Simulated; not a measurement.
# Na2FeO3: the cost of one run

Computed with an electronic-structure code (DFT PBE, scalar-relativistic, plane waves, PAW, unless a step's input says otherwise).

**1. The starting structure**

Symmetry: Cc, No. 9, monoclinic system. Conventional cell: a = 5.498 Å, b = 9.972 Å, c = 5.160 Å, α = 90.00°, β = 106.16°, γ = 90.00°. Na (site symmetry 1) is surrounded by 6 O at 2.28 to 2.42 Å. Na (site symmetry 1) is surrounded by 5 O at 2.22 to 2.51 Å. Fe (site symmetry 1) is surrounded by 5 O at 1.74 to 2.01 Å. O (site symmetry 1) has 2 Fe at 1.85 to 2.01 Å and 4 Na at 2.34 to 2.41 Å as nearest neighbours. O (site symmetry 1) is surrounded by 1 Fe at 1.74 Å and 4 Na at 2.22 to 2.40 Å. Around O (site symmetry 1) lie 2 Fe at 1.90 to 1.93 Å and 3 Na at 2.31 to 2.51 Å.

Coordinates:

```
CELL_PARAMETERS angstrom
2.74899 -4.98600 0.00000
2.74899 4.98600 0.00000
-1.43599 0.00000 4.95651
ATOMIC_POSITIONS crystal
Na 0.58747 0.40571 0.49091
Na 0.25473 0.74451 0.50625
Na 0.74451 0.25473 0.00625
Na 0.40571 0.58747 0.99091
Fe 0.95402 0.08437 0.51335
Fe 0.08437 0.95402 0.01335
O 0.28561 0.13781 0.77033
O 0.13781 0.28561 0.27033
O 0.95642 0.37678 0.67138
O 0.75431 0.85587 0.74557
O 0.37678 0.95642 0.17138
O 0.85587 0.75431 0.24557
```

The start is a polymorph listed in a database, not an invented cell.

**2. The guess as it stands, on a coarse mesh**

input.yaml reads:

```yaml
crystal:
  lattice:
    - [2.74899197, -4.98599529, 0.0]
    - [2.74899197, 4.98599529, 0.0]
    - [-1.43599224, 0.0, 4.95650816]
  atoms:
    - { symbol: Na, position: [0.58746582, 0.40570605, 0.49091256] }
    - { symbol: Na, position: [0.25472963, 0.74450532, 0.50625396] }
    - { symbol: Na, position: [0.74450532, 0.25472963, 0.00625396] }
    - { symbol: Na, position: [0.40570605, 0.58746582, 0.99091256] }
    - { symbol: Fe, position: [0.95402205, 0.08436549, 0.51335168], spin: -4.0 }
    - { symbol: Fe, position: [0.08436549, 0.95402205, 0.01335168], spin: 4.0 }
    - { symbol: O, position: [0.28561354, 0.13780642, 0.77032746] }
    - { symbol: O, position: [0.13780642, 0.28561354, 0.27032746] }
    - { symbol: O, position: [0.9564241, 0.37677908, 0.67137975] }
    - { symbol: O, position: [0.75430888, 0.85587065, 0.74557462] }
    - { symbol: O, position: [0.37677908, 0.9564241, 0.17137975] }
    - { symbol: O, position: [0.85587065, 0.75430888, 0.24557462] }
basis:
  ecutwfc: 420
kpoints:
  mp_grid: { grid: [4, 4, 4] }
hamiltonian:
  xc: pbe
scf:
  occupations: { method: gaussian, width: 0.1 }
  lower_state_search: "off"
output:
  forces: true
  stress: true
  eigenvalues: true
  populations: true
magnetization:
  spin_polarized: true
```

Started as:

```console
$ dft run input.yaml --threads 4 --pin off --max-ram 8192MiB --backend cpu --events-out ev --progress --plain --runs-dir out
```

Q: Estimate wall time and peak memory on 4 threads of Intel Xeon 6975P-C (Granite Rapids), shared host.

About 15 s, with a peak of 0.84 GiB.
